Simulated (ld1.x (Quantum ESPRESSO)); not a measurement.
# Pseudopotential generation for Zn: RRKJ, PBEsol

Do these settings give a usable potential? It is generated, then checked for transferability, scattering, ghosts and hardness.

Program: ld1.x (Quantum ESPRESSO) 7.5. Reference atom: PBEsol, scalar-relativistic, spherical and spin-unpolarised. All values are calculated.

## 1. The atom and the settings

The settings as typed:

| Item | Value |
| --- | --- |
| element | zinc (Zn, Z = 30) |
| type | norm-conserving RRKJ (Kleinman–Bylander form) |
| frozen core | [Ne] |
| valence charge | 20 |
| reference configuration | 3s2 3p6 3d10 4s0 4p0 (charge +2) |
| partial waves | 3p (bound): rc 0.95 bohr; 3d (bound): rc 1.10 bohr; 3s (bound): rc 1.05 bohr |
| local potential | the s channel |
| core correction | Bessel-smoothed model core inside 0.50 bohr |

The nodes and maxima of the atom's own shells, from an earlier all-electron run, set the scale for the radii.

All-electron outer shells of the reference configuration (PBEsol, scalar-relativistic, ld1.x):

| shell | level (eV) | outermost node (bohr) | outermost maximum (bohr) |
| --- | --- | --- | --- |
| 2p | -1023.95 | – | 0.15 |
| 3s | -149.76 | 0.28 | 0.59 |
| 3p | -104.12 | 0.25 | 0.59 |
| 3d | -30.83 | – | 0.57 |
| 4s | -22.83 | 0.84 | 1.89 |
| 4p | -15.43 | 0.91 | 2.28 |
| 4f | -3.62 | – | 7.02 |

## 2. Generating the potential

The input, Zn.in:

```
 &input
   title='Zn', zed=30., rel=1, dft='PBESOL', iswitch=3,
   config='[Ar] 3d10 4s0 4p0',
   nld=3, rlderiv=1.20, eminld=-13.0, emaxld=5.0, deld=0.04
 /
 &inputp
   pseudotype=2, tm=.false., lloc=0,
   nlcc=.true., new_core_ps=.true., rcore=0.50,
   file_pseudopw='Zn.UPF', file_wfcaegen='ae.wfc', file_wfcncgen='nc.wfc', file_beta='beta', file_chi='chi'
 /
3
3P  2  1   6.00   0.00  0.95  0.95  0.0
3D  3  2  10.00   0.00  1.10  1.10  0.0
3S  1  0   2.00   0.00  1.05  1.05  0.0
 &test
   configts(1)='3s2 3p6 3d10 4s0 4p0'
 /
```

On the command line:

```
$ ld1.x < Zn.in > Zn.out
```

Output in Zn.out (without the banner and most projector matrices):

```text
     Program LD1 v.7.5
     --------------------------- All-electron run ----------------------------

     Zn
     scalar relativistic calculation

     atomic number is 30.00
     dft =PBESOL   lsd =0 sic =0 latt =0  beta=0.20 tr2=1.0E-14
     Exchange-correlation= PBESOL
                           (   1   4  10   8   0   0   0)
     mesh =1201 r(mesh) =  99.36527 a.u. xmin = -7.00 dx = 0.01250
     1 Ry =  13.60569312 eV, c = 137.03599908

     n l     nl                  e(Ry)          e(Ha)          e(eV)
     1 0     1S 1( 2.00)      -701.0459      -350.5229     -9538.2152
     2 0     2S 1( 2.00)       -86.5611       -43.2806     -1177.7242
     2 1     2P 1( 6.00)       -75.2593       -37.6297     -1023.9552
     3 0     3S 1( 2.00)       -11.0070        -5.5035      -149.7575
     3 1     3P 1( 6.00)        -7.6525        -3.8263      -104.1177
     3 2     3D 1(10.00)        -2.2663        -1.1332       -30.8350
     4 0     4S 1( 0.00)        -1.6779        -0.8390       -22.8297
     4 1     4P 1( 0.00)        -1.1342        -0.5671       -15.4311

     final scf error:  4.0E-15 reached in  35 iterations

     Etot =   -3587.127202 Ry,   -1793.563601 Ha,  -48805.351897 eV

     Ekin =    3643.931378 Ry,    1821.965689 Ha,   49578.212086 eV
     Encl =   -8604.851433 Ry,   -4302.425716 Ha, -117074.967963 eV
     Eh   =    1513.075807 Ry,     756.537904 Ha,   20586.445105 eV
     Exc  =    -139.282954 Ry,     -69.641477 Ha,   -1895.041125 eV

     normalization and overlap integrals

     s(1S/1S) =  1.000000  <r> =   0.0503  <r2> =    0.0034  r(max) =   0.0329
     s(2S/2S) =  1.000000  <r> =   0.2263  <r2> =    0.0604  r(max) =   0.1894
     s(2P/2P) =  1.000000  <r> =   0.1984  <r2> =    0.0482  r(max) =   0.1513
     s(3S/3S) =  1.000000  <r> =   0.6823  <r2> =    0.5382  r(max) =   0.5908
     s(3P/3P) =  1.000000  <r> =   0.7144  <r2> =    0.6032  r(max) =   0.5908
     s(3D/3D) =  1.000000  <r> =   0.8794  <r2> =    1.0172  r(max) =   0.5691
     s(4S/4S) =  1.000000  <r> =   2.2126  <r2> =    5.5791  r(max) =   1.8895
     s(4P/4P) =  1.000000  <r> =   2.7030  <r2> =    8.3687  r(max) =   2.2792

     ------------------------ End of All-electron run ------------------------

     --------------------- Generating NC pseudopotential ---------------------

      Generating local pot.: lloc=0, matching radius rcloc =   1.0500

      Computing core charge for nlcc:

       r > 0.50 : true rho core
      Core charge pseudized with two Bessel functions
      Integrated core pseudo-charge :   2.42

      Wfc   3P  rcut= 0.950  Estimated cut-off energy=      199.54 Ry
      This function has    0 nodes for 0 < r <    0.950

      Wfc   3D  rcut= 1.104  Estimated cut-off energy=      192.02 Ry
      This function has    0 nodes for 0 < r <    1.104

     ------------------- End of pseudopotential generation -------------------

     [... the all-electron block is printed once more ...]


     Computing logarithmic derivative in   1.19730
     Computing logarithmic derivative in   1.19730
     Computing the partial wave expansion
       no projector for channel:   0
     R is outside the sphere for l=    1 j= 0.00
     R is outside the sphere for l=    2 j= 0.00

     ---------------------- Testing the pseudopotential ----------------------

     Zn
     scalar relativistic calculation

     atomic number is 30.00   valence charge is 20.00
     dft =PBESOL   lsd =0 sic =0 latt =0  beta=0.20 tr2=1.0E-14
     mesh =1201 r(mesh) =  99.36527 xmin = -7.00 dx = 0.01250

     n l     nl             e AE (Ry)        e PS (Ry)    De AE-PS (Ry)
     1 0     3S   1( 2.00)      -11.00698      -11.00698       -0.00000
     2 1     3P   1( 6.00)       -7.65251       -7.65252        0.00001
     3 2     3D   1(10.00)       -2.26633       -2.26634        0.00001
     2 0     4S   1( 0.00)       -1.67795       -1.77205        0.09410  !
     3 1     4P   1( 0.00)       -1.13417       -1.15303        0.01887  !

     eps = 4.9E-15  iter = 21

     Etot =   -3587.127202 Ry,   -1793.563601 Ha,  -48805.351897 eV
     Etotps =  -452.377711 Ry,    -226.188856 Ha,   -6154.912318 eV

     Ekin =     249.484040 Ry,     124.742020 Ha,    3394.403290 eV
     Encl =    -926.729545 Ry,    -463.364772 Ha,  -12608.797796 eV
     Ehrt =     365.357009 Ry,     182.678504 Ha,    4970.935339 eV
     Ecxc =     -50.275793 Ry,     -25.137897 Ha,    -684.037016 eV
     (Ecc =      -8.083511 Ry,      -4.041756 Ha,    -109.981772 eV)
     Epseu=     -90.213422 Ry,     -45.106711 Ha,   -1227.416135 eV

     ---------------------- End of pseudopotential test ----------------------
```

Run time: 1.3 s. Hardware: 1 thread of Neoverse-V2, shared host. This counts the later configuration tests of the new file too.

All-electron and pseudo partial waves u(r) = r·R(r), from the program's wave files:

```csv
r (bohr),3s AE,3s PS,3d AE,3d PS
0.055,0.1457,0.1575,0.0306,0.0039
0.110,-0.5414,0.3132,0.1513,0.0302
0.165,-0.7164,0.4655,0.3287,0.0959
0.220,-0.4592,0.6125,0.5168,0.2082
0.275,-0.0165,0.7523,0.6860,0.3631
0.330,0.4377,0.8822,0.8228,0.5464
0.385,0.8162,0.9992,0.9241,0.7368
0.440,1.0888,1.0990,0.9917,0.9114
0.495,1.2573,1.1770,1.0302,1.0501
0.550,1.3375,1.2286,1.0453,1.1403
0.605,1.3498,1.2500,1.0422,1.1784
0.660,1.3133,1.2398,1.0258,1.1697
0.715,1.2446,1.1994,1.0000,1.1259
0.770,1.1564,1.1335,0.9678,1.0619
0.825,1.0584,1.0491,0.9315,0.9913
0.880,0.9572,0.9545,0.8927,0.9242
0.935,0.8575,0.8571,0.8528,0.8656
0.990,0.7623,0.7623,0.8126,0.8161
1.045,0.6734,0.6734,0.7727,0.7731
1.100,0.5918,0.5918,0.7335,0.7335
1.155,0.5177,0.5177,0.6954,0.6954
1.210,0.4512,0.4512,0.6586,0.6586
1.265,0.3919,0.3919,0.6231,0.6231
1.320,0.3395,0.3395,0.5891,0.5891
1.375,0.2934,0.2934,0.5566,0.5566
1.430,0.2530,0.2530,0.5255,0.5255
```

## 3. Configuration tests

The input, Zn.test.in:

```
 &input
   title='Zn', zed=30., rel=1, dft='PBESOL', iswitch=2,
   config='[Ar] 3d10 4s0 4p0'
 /
 &test
   file_pseudo='Zn.UPF', nconf=8,
   configts(1)='3s2 3p6 3d10 4s0 4p0',
   configts(2)='3s2 3p6 3d10 4s2 4p0',
   configts(3)='3s2 3p6 3d10 4s1 4p0',
   configts(4)='3s2 3p6 3d9 4s0 4p0',
   configts(5)='3s2 3p6 3d8 4s0 4p0',
   configts(6)='3s2 3p6 3d9 4s2 4p0',
   configts(7)='3s1 3p6 3d10 4s2 4p0',
   configts(8)='3s2 3p6 3d10 4s1 4p1'
 /
```

On the command line:

```
$ ld1.x < Zn.test.in > Zn.test.out
```

Zn.test.out, the pseudopotential blocks:

```text
     ---------------------- Testing the pseudopotential ----------------------

     Zn
     scalar relativistic calculation

     atomic number is 30.00   valence charge is 20.00
     dft =PBESOL   lsd =0 sic =0 latt =0  beta=0.20 tr2=1.0E-14
     mesh =1201 r(mesh) =  99.36527 xmin = -7.00 dx = 0.01250

     n l     nl             e AE (Ry)        e PS (Ry)    De AE-PS (Ry)
     1 0     3S   1( 2.00)      -11.00698      -11.00698       -0.00000
     2 1     3P   1( 6.00)       -7.65251       -7.65252        0.00001
     3 2     3D   1(10.00)       -2.26633       -2.26634        0.00001
     2 0     4S   1( 0.00)       -1.67795       -1.77205        0.09410  !
     3 1     4P   1( 0.00)       -1.13417       -1.15303        0.01887  !

     eps = 7.7E-15  iter = 14

     Etot =   -3587.127202 Ry,   -1793.563601 Ha,  -48805.351898 eV
     Etotps =  -452.377715 Ry,    -226.188858 Ha,   -6154.912370 eV

     Ekin =     249.484036 Ry,     124.742018 Ha,    3394.403230 eV
     Encl =    -926.729545 Ry,    -463.364773 Ha,  -12608.797801 eV
     Ehrt =     365.357009 Ry,     182.678504 Ha,    4970.935342 eV
     Ecxc =     -50.275793 Ry,     -25.137897 Ha,    -684.037016 eV
     (Ecc =      -8.083511 Ry,      -4.041756 Ha,    -109.981772 eV)
     Epseu=     -90.213421 Ry,     -45.106711 Ha,   -1227.416126 eV

     ---------------------- End of pseudopotential test ----------------------

     ---------------------- Testing the pseudopotential ----------------------

     Zn
     [...]
     n l     nl             e AE (Ry)        e PS (Ry)    De AE-PS (Ry)
     1 0     3S   1( 2.00)       -9.47565       -9.40699       -0.06866  !
     2 1     3P   1( 6.00)       -6.11918       -6.05378       -0.06540  !
     3 2     3D   1(10.00)       -0.74737       -0.68577       -0.06160  !
     2 0     4S   1( 2.00)       -0.44082       -0.46800        0.02718  !
     3 1     4P   1( 0.00)       -0.07904       -0.06666       -0.01237  !

     eps = 4.8E-15  iter = 20

     Etot =   -3589.203378 Ry,   -1794.601689 Ha,  -48833.599715 eV
     Etotps =  -454.569810 Ry,    -227.284905 Ha,   -6184.737341 eV
     dEtot_ae =      -2.076176 Ry
     dEtot_ps =      -2.192095 Ry,   Delta E=       0.115919 Ry

     [...]
     ---------------------- End of pseudopotential test ----------------------

     ---------------------- Testing the pseudopotential ----------------------

     Zn
     [...]
     n l     nl             e AE (Ry)        e PS (Ry)    De AE-PS (Ry)
     1 0     3S   1( 2.00)      -10.18654      -10.14697       -0.03957  !
     2 1     3P   1( 6.00)       -6.83114       -6.79376       -0.03738  !
     3 2     3D   1(10.00)       -1.45468       -1.41984       -0.03484  !
     2 0     4S   1( 1.00)       -1.02785       -1.08431        0.05646  !
     3 1     4P   1( 0.00)       -0.56657       -0.56459       -0.00198

     eps = 5.5E-15  iter = 16

     Etot =   -3588.475779 Ry,   -1794.237890 Ha,  -48823.700231 eV
     Etotps =  -453.800861 Ry,    -226.900431 Ha,   -6174.275255 eV
     dEtot_ae =      -1.348578 Ry
     dEtot_ps =      -1.423146 Ry,   Delta E=       0.074568 Ry

     [...]
     ---------------------- End of pseudopotential test ----------------------

     ---------------------- Testing the pseudopotential ----------------------

     Zn
     [...]
     n l     nl             e AE (Ry)        e PS (Ry)    De AE-PS (Ry)
     1 0     3S   1( 2.00)      -12.54750      -12.54788        0.00038
     2 1     3P   1( 6.00)       -9.17772       -9.17766       -0.00006
     3 2     3D   1( 9.00)       -3.72556       -3.72064       -0.00492
     2 0     4S   1( 0.00)       -2.59338       -2.73439        0.14101  !
     3 1     4P   1( 0.00)       -1.93722       -1.97257        0.03535  !

     eps = 8.3E-15  iter = 16

     Etot =   -3584.149866 Ry,   -1792.074933 Ha,  -48764.843178 eV
     Etotps =  -449.402039 Ry,    -224.701020 Ha,   -6114.426236 eV
     dEtot_ae =       2.977336 Ry
     dEtot_ps =       2.975676 Ry,   Delta E=       0.001660 Ry

     [...]
     ---------------------- End of pseudopotential test ----------------------

     ---------------------- Testing the pseudopotential ----------------------

     Zn
     [...]
     n l     nl             e AE (Ry)        e PS (Ry)    De AE-PS (Ry)
     1 0     3S   1( 2.00)      -14.28922      -14.28745       -0.00177
     2 1     3P   1( 6.00)      -10.90032      -10.89627       -0.00405
     3 2     3D   1( 8.00)       -5.38835       -5.36908       -0.01927  !
     2 0     4S   1( 0.00)       -3.61692       -3.81991        0.20299  !
     3 1     4P   1( 0.00)       -2.85998       -2.91829        0.05831  !

     eps = 1.0E-15  iter = 12

     Etot =   -3579.609029 Ry,   -1789.804514 Ha,  -48703.061946 eV
     Etotps =  -444.871911 Ry,    -222.435956 Ha,   -6052.790704 eV
     dEtot_ae =       7.518173 Ry
     dEtot_ps =       7.505804 Ry,   Delta E=       0.012369 Ry

     [...]
     ---------------------- End of pseudopotential test ----------------------

     ---------------------- Testing the pseudopotential ----------------------

     Zn
     [...]
     n l     nl             e AE (Ry)        e PS (Ry)    De AE-PS (Ry)
     1 0     3S   1( 2.00)      -10.73501      -10.63925       -0.09576  !
     2 1     3P   1( 6.00)       -7.36605       -7.27567       -0.09038  !
     3 2     3D   1( 9.00)       -1.93657       -1.84862       -0.08795  !
     2 0     4S   1( 2.00)       -1.17029       -1.22495        0.05466  !
     3 1     4P   1( 0.00)       -0.65881       -0.64688       -0.01193  !

     eps = 6.5E-15  iter = 21

     Etot =   -3587.885309 Ry,   -1793.942655 Ha,  -48815.666476 eV
     Etotps =  -453.325446 Ry,    -226.662723 Ha,   -6167.806905 eV
     dEtot_ae =      -0.758107 Ry
     dEtot_ps =      -0.947731 Ry,   Delta E=       0.189623 Ry

     [...]
     ---------------------- End of pseudopotential test ----------------------

     ---------------------- Testing the pseudopotential ----------------------

     Zn
     [...]
     n l     nl             e AE (Ry)        e PS (Ry)    De AE-PS (Ry)
     1 0     3S   1( 1.00)      -10.82618      -10.75440       -0.07177  !
     2 1     3P   1( 6.00)       -7.45554       -7.37378       -0.08176  !
     3 2     3D   1(10.00)       -2.00802       -1.92193       -0.08609  !
     2 0     4S   1( 2.00)       -1.17703       -1.23565        0.05862  !
     3 1     4P   1( 0.00)       -0.66112       -0.64823       -0.01288  !

     eps = 6.1E-15  iter = 17

     Etot =   -3579.079219 Ry,   -1789.539609 Ha,  -48695.853513 eV
     Etotps =  -444.513883 Ry,    -222.256942 Ha,   -6047.919487 eV
     dEtot_ae =       8.047983 Ry
     dEtot_ps =       7.863832 Ry,   Delta E=       0.184151 Ry

     [...]
     ---------------------- End of pseudopotential test ----------------------

     ---------------------- Testing the pseudopotential ----------------------

     Zn
     [...]
     n l     nl             e AE (Ry)        e PS (Ry)    De AE-PS (Ry)
     1 0     3S   1( 2.00)       -9.64002       -9.59825       -0.04177  !
     2 1     3P   1( 6.00)       -6.28402       -6.24431       -0.03971  !
     3 2     3D   1(10.00)       -0.90851       -0.87088       -0.03763  !
     2 0     4S   1( 1.00)       -0.54469       -0.59048        0.04579  !
     3 1     4P   1( 1.00)       -0.15388       -0.14997       -0.00391

     eps = 4.3E-15  iter = 17

     Etot =   -3588.826618 Ry,   -1794.413309 Ha,  -48828.473630 eV
     Etotps =  -454.148225 Ry,    -227.074112 Ha,   -6179.001378 eV
     dEtot_ae =      -1.699416 Ry
     dEtot_ps =      -1.770509 Ry,   Delta E=       0.071093 Ry

     [...]
     ---------------------- End of pseudopotential test ----------------------
```

Excitation and ionisation energies from 3s2 3p6 3d10 4s0 4p0, with the error of the potential.

| valence configuration | charge | ΔE all-electron (eV) | error AE − PS (meV) |
| --- | --- | --- | --- |
| 3s2 3p6 3d10 4s2 4p0 | 0 | -28.248 | +1577 |
| 3s2 3p6 3d10 4s1 4p0 | +1 | -18.348 | +1015 |
| 3s2 3p6 3d9 4s0 4p0 | +3 | 40.509 | +23 |
| 3s2 3p6 3d8 4s0 4p0 | +4 | 102.290 | +168 |
| 3s2 3p6 3d9 4s2 4p0 | +1 | -10.315 | +2580 |
| 3s1 3p6 3d10 4s2 4p0 | +1 | 109.498 | +2506 |
| 3s2 3p6 3d10 4s1 4p1 | 0 | -23.122 | +967 |

## 4. Scattering by logarithmic derivatives

Taken from the files of the generation run. The phase is arctan(r·u′/u) with u = r·R, unwrapped, with energies in Ry. A pole is an energy at which the radial function vanishes at the test radius. The pseudo phase is shifted by a multiple of π to meet the all-electron one at the reference energy. Levels narrower than the energy grid can be missing from the poles. The last column is the largest difference on the grid between −1 and +1 Ry.

```tsv
channel	radius (bohr)	reference (Ry)	poles AE	poles PS	window around the reference with phases within 0.05 rad (Ry)	largest difference near zero (rad)
s	1.20	-11.01	-9.68	-9.70	below -2.6	0.253
p	1.20	-7.65	-6.03	-6.06	below 1.2	0.044
d	1.20	-2.27	-0.19	-0.19	the whole range	0.000
```

Phases (rad) along the scan:

| E (Ry) | s AE | s PS | p AE | p PS |
| --- | --- | --- | --- | --- |
| -13.00 | 0.896 | 0.882 | 1.230 | 1.226 |
| -12.04 | 0.029 | 0.009 | 1.184 | 1.180 |
| -11.08 | -1.210 | -1.210 | 1.109 | 1.103 |
| -10.12 | -1.510 | -1.511 | 0.959 | 0.950 |
| -9.16 | -1.621 | -1.625 | 0.517 | 0.503 |
| -8.20 | -1.683 | -1.690 | -0.736 | -0.739 |
| -7.24 | -1.726 | -1.736 | -1.350 | -1.351 |
| -6.28 | -1.761 | -1.775 | -1.542 | -1.544 |
| -5.32 | -1.792 | -1.812 | -1.634 | -1.639 |
| -4.36 | -1.824 | -1.851 | -1.693 | -1.700 |
| -3.40 | -1.857 | -1.894 | -1.738 | -1.748 |
| -2.44 | -1.893 | -1.947 | -1.777 | -1.791 |
| -1.48 | -1.936 | -2.015 | -1.814 | -1.833 |
| -0.52 | -1.989 | -2.109 | -1.853 | -1.880 |
| 0.44 | -2.056 | -2.251 | -1.897 | -1.934 |
| 1.40 | -2.147 | -2.482 | -1.949 | -2.002 |
| 2.36 | -2.276 | -2.865 | -2.014 | -2.095 |
| 3.32 | -2.466 | -3.393 | -2.100 | -2.228 |
| 4.28 | -2.752 | -3.853 | -2.221 | -2.434 |

## 5. Plane-wave convergence, by spherical Bessel functions

A separate test, outside the generator: the pseudo-atom's Hamiltonian at the reference potential is diagonalised in spherical Bessel functions j_l(qr) that vanish at 20 bohr, with q² up to the cutoff.

All-electron valence levels (Ry): 3p -7.6525, 4p -1.1342, 3d -2.2663, 3s -11.0070, 4s -1.6780. The lowest levels of each channel (Ry) by cutoff; the last column sums, over occupied levels, occupation times the distance from the level at 400 Ry. A positive value at high cutoff is not a bound level.

```
cutoff (Ry)     p #1     p #2     d #1      s #1     s #2     f #1  Σ f·Δε (mRy)
          8  -2.8467  -0.7151  -0.6449   -9.0542  -1.3835  -0.2652       48955.8
         18  -5.0000  -0.9153  -0.7253  -10.7713  -1.6815  -0.2653       31797.6
         35  -6.9023  -1.0665  -0.8765  -10.9047  -1.7645  -0.2654       18605.0
         55  -7.5046  -1.1295  -1.2446  -10.9629  -1.7672  -0.2654       11194.0
         80  -7.6449  -1.1511  -1.8147  -11.0003  -1.7701  -0.2654        4576.7
        120  -7.6518  -1.1527  -2.2459  -11.0037  -1.7718  -0.2654         216.0
        160  -7.6524  -1.1530  -2.2657  -11.0064  -1.7719  -0.2654           8.9
        200  -7.6525  -1.1530  -2.2662  -11.0069  -1.7720  -0.2654           2.6
        260  -7.6525  -1.1530  -2.2663  -11.0070  -1.7720  -0.2654           0.7
        350  -7.6526  -1.1530  -2.2664  -11.0070  -1.7720  -0.2654           0.2
        400  -7.6526  -1.1530  -2.2664  -11.0070  -1.7720  -0.2654           0.0
```

The sum stays within 10 mRy from 160 Ry and within 1 mRy from 260 Ry. The sum leaves out empty levels, which can need more. Ghost test: no level below the all-electron spectrum of its channel (p, d, s, f tested).

## 6. Results

| quantity | value |
| --- | --- |
| cutoffs for 10 and 1 mRy, occupied levels | 160 Ry and 260 Ry |
| bound ghosts | none found |
| largest test error (AE − PS) | +2580 meV, for 3s2 3p6 3d9 4s2 4p0 |
| largest phase difference near zero energy, channels read | 0.253 rad |

In words: The worst unpolarised test, 3s2 3p6 3d9 4s2 4p0, is off by 2580 meV on 10.3 eV; by total energies transferability rates as poor. The potential is very hard: the looser tolerance needs 160 Ry. No bound ghost shows below the valence levels. Of the channels read, s scatters worst near zero energy, by up to 0.25 rad. These are tests on the free atom; a crystal test is still owed.
